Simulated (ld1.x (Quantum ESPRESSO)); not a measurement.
# Pseudopotential generation for copper: PAW, PBE

Do these settings give a usable potential? It is generated, then checked for transferability, scattering, ghosts and hardness.

The numbers are computed with ld1.x (Quantum ESPRESSO) 7.5 (PBE, scalar-relativistic, spin-unpolarised reference atom).

## Step 1: The design

Typed settings, in words:

```json
{
 "element": "copper (Cu, Z = 29)",
 "type": "PAW",
 "frozen core": "[Ne] 3s2",
 "valence charge": "17",
 "reference configuration": "3p6 3d10 4s1 4p0",
 "partial waves": "4s (bound): rcut 2.00, rcutus 2.25 bohr; 4s channel at 4.45 Ry: rcut 2.00, rcutus 2.25 bohr; 3p (bound): rcut 1.05, rcutus 1.10 bohr; 4p (bound, empty): rcut 1.05, rcutus 1.10 bohr; 3d (bound): rcut 0.85, rcutus 0.95 bohr; 3d channel at 0.3 Ry: rcut 0.85, rcutus 0.95 bohr",
 "local potential": "all-electron potential smoothed inside 0.70 bohr (lloc = -1)",
 "core correction": "Bessel-smoothed model core inside 0.50 bohr",
 "augmentation charge": "PSQ, inside the norm-conserving radii"
}
```

The nodes and maxima of the atom's own shells, from an earlier all-electron run, set the scale for the radii.

All-electron outer shells of the reference configuration (PBE, scalar-relativistic, ld1.x):

| shell | level (eV) | outermost node (bohr) | outermost maximum (bohr) |
| --- | --- | --- | --- |
| 2p | -916.98 | – | 0.16 |
| 3s | -114.70 | 0.29 | 0.61 |
| 3p | -72.14 | 0.26 | 0.62 |
| 3d | -5.04 | – | 0.60 |
| 4s | -4.61 | 0.89 | 2.27 |
| 4p | -0.70 | 0.97 | 3.65 |

## Step 2: Generating the potential

Cu.in reads:

```
 &input
   title='Cu', zed=29., rel=1, dft='PBE', iswitch=3,
   config='[Ar] 3d10 4s1 4p0',
   nld=3, rlderiv=2.45, eminld=-7.0, emaxld=5.0, deld=0.02
 /
 &inputp
   pseudotype=3, lpaw=.true., tm=.true., lloc=-1, rcloc=0.70,
   nlcc=.true., new_core_ps=.true., rcore=0.50,
   which_augfun='PSQ', rmatch_augfun_nc=.true.,
   file_pseudopw='Cu.UPF', file_wfcaegen='ae.wfc', file_wfcncgen='nc.wfc', file_beta='beta', file_chi='chi', file_wfcusgen='us.wfc'
 /
6
4S  1  0   1.00   0.00  2.00  2.25  0.0
4S  1  0   0.00   4.45  2.00  2.25  0.0
3P  2  1   6.00   0.00  1.05  1.10  0.0
4P  3  1   0.00   0.00  1.05  1.10  0.0
3D  3  2  10.00   0.00  0.85  0.95  0.0
3D  3  2   0.00   0.30  0.85  0.95  0.0
 &test
   configts(1)='3p6 3d10 4s1 4p0'
 /
```

On the command line:

```bash
$ ld1.x < Cu.in > Cu.out
```

The output, Cu.out (without the banner and most projector matrices):

```text
     Program LD1 v.7.5
     --------------------------- All-electron run ----------------------------

     Cu
     scalar relativistic calculation

     atomic number is 29.00
     dft =PBE   lsd =0 sic =0 latt =0  beta=0.20 tr2=1.0E-14
     Exchange-correlation= PBE
                           (   1   4   3   4   0   0   0)
     mesh =1199 r(mesh) = 100.25372 a.u. xmin = -7.00 dx = 0.01250
     1 Ry =  13.60569312 eV, c = 137.03599908

     n l     nl                  e(Ry)          e(Ha)          e(eV)
     1 0     1S 1( 2.00)      -650.5489      -325.2745     -8851.1694
     2 0     2S 1( 2.00)       -78.0904       -39.0452     -1062.4738
     2 1     2P 1( 6.00)       -67.3965       -33.6983      -916.9763
     3 0     3S 1( 2.00)        -8.4305        -4.2153      -114.7030
     3 1     3P 1( 6.00)        -5.3024        -2.6512       -72.1430
     3 2     3D 1(10.00)        -0.3703        -0.1851        -5.0378
     4 0     4S 1( 1.00)        -0.3388        -0.1694        -4.6093
     4 1     4P 1( 0.00)        -0.0512        -0.0256        -0.6967

     final scf error:  5.3E-15 reached in  32 iterations

     Etot =   -3309.701531 Ry,   -1654.850765 Ha,  -45030.783357 eV

     Ekin =    3358.932341 Ry,    1679.466170 Ha,   45700.602648 eV
     Encl =   -7969.314771 Ry,   -3984.657386 Ha, -108428.051175 eV
     Eh   =    1435.751702 Ry,     717.875851 Ha,   19534.397054 eV
     Exc  =    -135.070802 Ry,     -67.535401 Ha,   -1837.731883 eV

     normalization and overlap integrals

     s(1S/1S) =  1.000000  <r> =   0.0521  <r2> =    0.0037  r(max) =   0.0341
     s(2S/2S) =  1.000000  <r> =   0.2352  <r2> =    0.0653  r(max) =   0.1960
     s(2P/2P) =  1.000000  <r> =   0.2064  <r2> =    0.0523  r(max) =   0.1585
     s(3S/3S) =  1.000000  <r> =   0.7119  <r2> =    0.5863  r(max) =   0.6112
     s(3P/3P) =  1.000000  <r> =   0.7494  <r2> =    0.6650  r(max) =   0.6189
     s(3D/3D) =  1.000000  <r> =   1.0474  <r2> =    1.5756  r(max) =   0.6036
     s(4S/4S) =  1.000000  <r> =   2.9362  <r2> =   10.2155  r(max) =   2.2710
     s(4P/4P) =  1.000000  <r> =   5.1791  <r2> =   33.4210  r(max) =   3.6517

     ------------------------ End of All-electron run ------------------------

     --------------------- Generating PAW atomic setup --------------------

      Generating local potential from pseudized AE potential:
      Matching radius rcloc =   0.7000

      Local pseudo, rcloc= 0.693 Estimated cut-off energy=    51.59 Ry

      Computing core charge for nlcc:

       r > 0.50 : true rho core
      Core charge pseudized with two Bessel functions
      Integrated core pseudo-charge :   3.88
      Wfc-us  4S rcutus= 2.243  Estimated cut-off energy=     8.80 Ry
      Wfc-us  4S rcutus= 2.243  Estimated cut-off energy=    20.34 Ry
      Wfc-us  3P rcutus= 1.114  Estimated cut-off energy=    66.76 Ry
      Wfc-us  4P rcutus= 1.114  Estimated cut-off energy=   118.14 Ry
      Wfc-us  3D rcutus= 0.959  Estimated cut-off energy=   123.93 Ry
      Wfc-us  3D rcutus= 0.959  Estimated cut-off energy=   126.78 Ry

     Required augmentation: PSQ   radius:    2.250000

     Q pseudized with Bessel functions
     Expected ecutrho=     694.0219 due to l1=  2   l2=  2

     Estimated PAW energy = -397.957697 Ryd

     The PAW screened D coefficients
     1.22624     1.25202     0.00000     0.00000     0.00000     0.00000
     1.25202     1.65102     0.00000     0.00000     0.00000     0.00000
     0.00000     0.00000     1.63323     0.59222     0.00000     0.00000
     0.00000     0.00000     0.59222     0.09764     0.00000     0.00000
     0.00000     0.00000     0.00000     0.00000    -1.28766    -0.84349
     0.00000     0.00000     0.00000     0.00000    -0.84349    -0.54974

     The PAW descreened D coefficients (US)
     0.43382    -0.69315     0.00000     0.00000     0.00000     0.00000
    -0.69315    -7.68132     0.00000     0.00000     0.00000     0.00000
     0.00000     0.00000     8.19750     0.18770     0.00000     0.00000
     0.00000     0.00000     0.18770    -0.10435     0.00000     0.00000
     0.00000     0.00000     0.00000     0.00000     7.10721    10.61044
     0.00000     0.00000     0.00000     0.00000    10.61044     4.43945

     ------------------- End of pseudopotential generation -------------------

     [... the all-electron block is printed once more ...]


     Computing logarithmic derivative in   2.46323
     Computing logarithmic derivative in   2.46323
     Computing the partial wave expansion
     R is outside the sphere for l=    0 j= 0.00
     R is outside the sphere for l=    0 j= 0.00
     R is outside the sphere for l=    1 j= 0.00
     R is outside the sphere for l=    1 j= 0.00
     R is outside the sphere for l=    2 j= 0.00
     R is outside the sphere for l=    2 j= 0.00

     ---------------------- Testing the pseudopotential ----------------------

     Cu
     scalar relativistic calculation

     atomic number is 29.00   valence charge is 17.00
     dft = SLA  PW   PBX  PBC   lsd =0 sic =0 latt =0  beta=0.20 tr2=1.0E-14
     mesh =1199 r(mesh) = 100.25372 xmin = -7.00 dx = 0.01250

     n l     nl             e AE (Ry)        e PS (Ry)    De AE-PS (Ry)
     2 1     3P   1( 6.00)       -5.30241       -5.30248        0.00007
     3 2     3D   1(10.00)       -0.37027       -0.37033        0.00007
     1 0     4S   1( 1.00)       -0.33878       -0.33881        0.00003
     3 1     4P   1( 0.00)       -0.05121       -0.05125        0.00004

     eps = 8.4E-15  iter = 10

     Etot =   -3309.701531 Ry,   -1654.850765 Ha,  -45030.783357 eV
     Etotps =  -397.957763 Ry,    -198.978882 Ha,   -5414.491203 eV

     Ekin =     369.168053 Ry,     184.584027 Ha,    5022.787240 eV
     Encl =    -906.312608 Ry,    -453.156304 Ha,  -12331.011220 eV
     Ehrt =     274.257516 Ry,     137.128758 Ha,    3731.463599 eV
     Ecxc =    -135.070724 Ry,     -67.535362 Ha,   -1837.730822 eV
     (Ecc =      -8.616344 Ry,      -4.308172 Ha,    -117.231326 eV)

     ---------------------- End of pseudopotential test ----------------------
```

Run time: 2.4 s. Hardware: 1 thread of Neoverse-V1, shared host. (Generation and the later configuration tests together.)

All-electron and pseudo partial waves u(r) = r·R(r), from the program's wave files:

```
r (bohr)    4p AE    4p PS
   0.113   0.0748  -0.0202
   0.225   0.0239  -0.0700
   0.338  -0.0637  -0.1254
   0.450  -0.1167  -0.1602
   0.563  -0.1283  -0.1613
   0.675  -0.1099  -0.1315
   0.788  -0.0740  -0.0839
   0.900  -0.0306  -0.0329
   1.013   0.0157   0.0156
   1.125   0.0609   0.0609
   1.238   0.1041   0.1041
   1.350   0.1439   0.1439
   1.463   0.1807   0.1807
   1.575   0.2139   0.2139
   1.688   0.2441   0.2441
   1.800   0.2710   0.2710
   1.913   0.2953   0.2953
   2.025   0.3167   0.3167
   2.138   0.3360   0.3360
   2.250   0.3528   0.3528
   2.363   0.3678   0.3678
   2.475   0.3807   0.3807
   2.588   0.3919   0.3919
   2.700   0.4015   0.4015
   2.813   0.4097   0.4097
   2.925   0.4164   0.4164
```

## Step 3: Transferability test

Cu.test.in reads:

```
 &input
   title='Cu', zed=29., rel=1, dft='PBE', iswitch=2,
   config='[Ar] 3d10 4s1 4p0'
 /
 &test
   file_pseudo='Cu.UPF', nconf=8,
   configts(1)='3p6 3d10 4s1 4p0',
   configts(2)='3p6 3d10 4s0 4p0',
   configts(3)='3p6 3d9 4s0 4p0',
   configts(4)='3p6 3d8 4s0 4p0',
   configts(5)='3p6 3d10 4s0 4p1',
   configts(6)='3p6 3d7 4s0 4p0',
   configts(7)='3p6 3d9 4s2 4p0',
   configts(8)='3p6 3d9 4s1 4p0'
 /
```

On the command line:

```bash
$ ld1.x < Cu.test.in > Cu.test.out
```

Cu.test.out, the pseudopotential blocks:

```text
     ---------------------- Testing the pseudopotential ----------------------

     Cu
     scalar relativistic calculation

     atomic number is 29.00   valence charge is 17.00
     dft =SLA  PW   PBX  PBC   lsd =0 sic =0 latt =0  beta=0.20 tr2=1.0E-14
     mesh =1199 r(mesh) = 100.25372 xmin = -7.00 dx = 0.01250

     n l     nl             e AE (Ry)        e PS (Ry)    De AE-PS (Ry)
     2 1     3P   1( 6.00)       -5.30241       -5.30248        0.00007
     3 2     3D   1(10.00)       -0.37027       -0.37033        0.00007
     1 0     4S   1( 1.00)       -0.33878       -0.33881        0.00003
     3 1     4P   1( 0.00)       -0.05121       -0.05125        0.00004

     eps = 8.1E-15  iter = 10

     Etot =   -3309.701531 Ry,   -1654.850765 Ha,  -45030.783357 eV
     Etotps =  -397.957763 Ry,    -198.978882 Ha,   -5414.491203 eV

     Ekin =     369.168053 Ry,     184.584027 Ha,    5022.787240 eV
     Encl =    -906.312608 Ry,    -453.156304 Ha,  -12331.011220 eV
     Ehrt =     274.257516 Ry,     137.128758 Ha,    3731.463599 eV
     Ecxc =    -135.070724 Ry,     -67.535362 Ha,   -1837.730822 eV
     (Ecc =      -8.616344 Ry,      -4.308172 Ha,    -117.231326 eV)

     ---------------------- End of pseudopotential test ----------------------

     ---------------------- Testing the pseudopotential ----------------------

     Cu
     [...]
     n l     nl             e AE (Ry)        e PS (Ry)    De AE-PS (Ry)
     2 1     3P   1( 6.00)       -5.93825       -5.93725       -0.00100
     3 2     3D   1(10.00)       -1.00387       -1.00316       -0.00071
     1 0     4S   1( 0.00)       -0.87409       -0.87438        0.00029
     3 1     4P   1( 0.00)       -0.48142       -0.48159        0.00018

     eps = 7.4E-15  iter = 23

     Etot =   -3309.102669 Ry,   -1654.551334 Ha,  -45022.635421 eV
     Etotps =  -397.358661 Ry,    -198.679330 Ha,   -5406.340000 eV
     dEtot_ae =       0.598862 Ry
     dEtot_ps =       0.599102 Ry,   Delta E=      -0.000240 Ry

     [...]
     ---------------------- End of pseudopotential test ----------------------

     ---------------------- Testing the pseudopotential ----------------------

     Cu
     [...]
     n l     nl             e AE (Ry)        e PS (Ry)    De AE-PS (Ry)
     2 1     3P   1( 6.00)       -7.17487       -7.16881       -0.00606  !
     3 2     3D   1( 9.00)       -2.17762       -2.17630       -0.00132
     1 0     4S   1( 0.00)       -1.64243       -1.64105       -0.00138
     3 1     4P   1( 0.00)       -1.12816       -1.12789       -0.00027

     eps = 7.6E-15  iter = 22

     Etot =   -3307.534761 Ry,   -1653.767381 Ha,  -45001.302955 eV
     Etotps =  -395.801776 Ry,    -197.900888 Ha,   -5385.157498 eV
     dEtot_ae =       2.166770 Ry
     dEtot_ps =       2.155988 Ry,   Delta E=       0.010782 Ry

     [...]
     ---------------------- End of pseudopotential test ----------------------

     ---------------------- Testing the pseudopotential ----------------------

     Cu
     [...]
     n l     nl             e AE (Ry)        e PS (Ry)    De AE-PS (Ry)
     2 1     3P   1( 6.00)       -8.65850       -8.66265        0.00415
     3 2     3D   1( 8.00)       -3.59499       -3.60213        0.00714  !
     1 0     4S   1( 0.00)       -2.53770       -2.54049        0.00279
     3 1     4P   1( 0.00)       -1.91536       -1.91528       -0.00009

     eps = 6.8E-15  iter = 22

     Etot =   -3304.666857 Ry,   -1652.333428 Ha,  -44962.283127 eV
     Etotps =  -392.931388 Ry,    -196.465694 Ha,   -5346.103889 eV
     dEtot_ae =       5.034674 Ry
     dEtot_ps =       5.026375 Ry,   Delta E=       0.008299 Ry

     [...]
     ---------------------- End of pseudopotential test ----------------------

     ---------------------- Testing the pseudopotential ----------------------

     Cu
     [...]
     n l     nl             e AE (Ry)        e PS (Ry)    De AE-PS (Ry)
     2 1     3P   1( 6.00)       -5.46003       -5.45945       -0.00058
     3 2     3D   1(10.00)       -0.52571       -0.52530       -0.00040
     1 0     4S   1( 0.00)       -0.44612       -0.44625        0.00013
     3 1     4P   1( 1.00)       -0.12603       -0.12607        0.00003

     eps = 1.5E-15  iter = 17

     Etot =   -3309.397502 Ry,   -1654.698751 Ha,  -45026.646835 eV
     Etotps =  -397.653620 Ry,    -198.826810 Ha,   -5410.353130 eV
     dEtot_ae =       0.304029 Ry
     dEtot_ps =       0.304143 Ry,   Delta E=      -0.000114 Ry

     [...]
     ---------------------- End of pseudopotential test ----------------------

     ---------------------- Testing the pseudopotential ----------------------

     Cu
     [...]
     n l     nl             e AE (Ry)        e PS (Ry)    De AE-PS (Ry)
     2 1     3P   1( 6.00)      -10.33679      -10.35792        0.02113  !
     3 2     3D   1( 7.00)       -5.21378       -5.23583        0.02205  !
     1 0     4S   1( 0.00)       -3.53893       -3.55285        0.01392  !
     3 1     4P   1( 0.00)       -2.81949       -2.82132        0.00183

     eps = 8.5E-15  iter = 18

     Etot =   -3300.278327 Ry,   -1650.139164 Ha,  -44902.574139 eV
     Etotps =  -388.528531 Ry,    -194.264266 Ha,   -5286.199962 eV
     dEtot_ae =       9.423204 Ry
     dEtot_ps =       9.429232 Ry,   Delta E=      -0.006029 Ry

     [...]
     ---------------------- End of pseudopotential test ----------------------

     ---------------------- Testing the pseudopotential ----------------------

     Cu
     [...]
     n l     nl             e AE (Ry)        e PS (Ry)    De AE-PS (Ry)
     2 1     3P   1( 6.00)       -5.68196       -5.67536       -0.00659  !
     3 2     3D   1( 9.00)       -0.69958       -0.69785       -0.00174
     1 0     4S   1( 2.00)       -0.42717       -0.42719        0.00003
     3 1     4P   1( 0.00)       -0.08609       -0.08625        0.00016

     eps = 5.9E-15  iter = 29

     Etot =   -3309.556741 Ry,   -1654.778371 Ha,  -45028.813395 eV
     Etotps =  -397.822910 Ry,    -198.911455 Ha,   -5412.656428 eV
     dEtot_ae =       0.144790 Ry
     dEtot_ps =       0.134853 Ry,   Delta E=       0.009936 Ry

     [...]
     ---------------------- End of pseudopotential test ----------------------
```

1 test gave no usable energy difference (3p6 3d9 4s1 4p0); the test run stopped with "negative rho".

Excitation and ionisation energies from 3p6 3d10 4s1 4p0, with the error of the potential.

```csv
valence configuration,charge,ΔE all-electron (eV),error AE − PS (meV)
3p6 3d10 4s0 4p0,+1,8.148,-3.3
3p6 3d9 4s0 4p0,+2,29.480,+147
3p6 3d8 4s0 4p0,+3,68.500,+113
3p6 3d10 4s0 4p1,0,4.137,-1.6
3p6 3d7 4s0 4p0,+4,128.209,-82
3p6 3d9 4s2 4p0,0,1.970,+135
```

## Step 4: Scattering by logarithmic derivatives

Taken from the files of the generation run. The phase is arctan(r·u′/u) with u = r·R, unwrapped, with energies in Ry. A pole is an energy at which the radial function vanishes at the test radius. The pseudo phase is shifted by a multiple of π to meet the all-electron one at the reference energy. Levels narrower than the energy grid can be missing from the poles. Left out: s, p, where the overlap operator is not positive , so their phases aren't trusted. The last column is the largest difference on the grid between −1 and +1 Ry.

```tsv
channel	radius (bohr)	reference (Ry)	poles AE	poles PS	window around the reference with phases within 0.05 rad (Ry)	largest difference near zero (rad)
d	2.46	-0.37	-0.24, 4.79	-0.24, 4.78	the whole range	0.001
```

Phases (rad) along the scan:

```
E (Ry)    d AE    d PS
 -7.00   1.421   1.421
 -6.48   1.416   1.416
 -5.96   1.410   1.410
 -5.44   1.403   1.403
 -4.92   1.395   1.395
 -4.40   1.385   1.385
 -3.88   1.374   1.374
 -3.36   1.361   1.361
 -2.84   1.344   1.344
 -2.32   1.322   1.322
 -1.80   1.292   1.292
 -1.28   1.240   1.240
 -0.76   1.092   1.092
 -0.24  -1.575  -1.575
  0.28  -1.879  -1.879
  0.80  -2.037  -2.037
  1.32  -2.313  -2.313
  1.84  -3.019  -3.021
  2.36  -3.959  -3.960
  2.88  -4.357  -4.358
  3.40  -4.525  -4.526
  3.92  -4.617  -4.618
  4.44  -4.679  -4.680
  4.96  -4.727  -4.728
```

## Step 5: Cutoff and ghost test in a Bessel basis

This step uses the generator's waves and projectors in a separate script. Basis: spherical Bessel functions vanishing at 20 bohr, q² up to the cutoff; potential fixed at the reference.

No cutoffs are read. The overlap operator is not positive in s, p (lowest eigenvalue -0.536), so the test is not defined there. The ghost test is not conclusive.

## Step 6: Outcome

```
                                                quantity                                            value
                                                 cutoffs                                   not determined
                                            bound ghosts                                   not determined
                            largest test error (AE − PS)  +147 meV, for 3p6 3d9 4s0 4p0 (1 test unsolved)
largest phase difference near zero energy, channels read                                        0.001 rad
         lowest eigenvalue of the overlap (Bessel basis)                                       -0.536 (s)
               density cutoff estimated by the generator                                           694 Ry
```

What this shows: The overlap operator is not positive definite in s, p, so a plane-wave run would break down once the basis is large enough. The worst unpolarised test, 3p6 3d9 4s0 4p0, is off by 147 meV on 29.5 eV; by total energies transferability rates as poor. No cutoffs are read. Ghosts could not be judged. Near zero energy the phases of the channels with partial waves that could be evaluated agree within 0.001 rad.
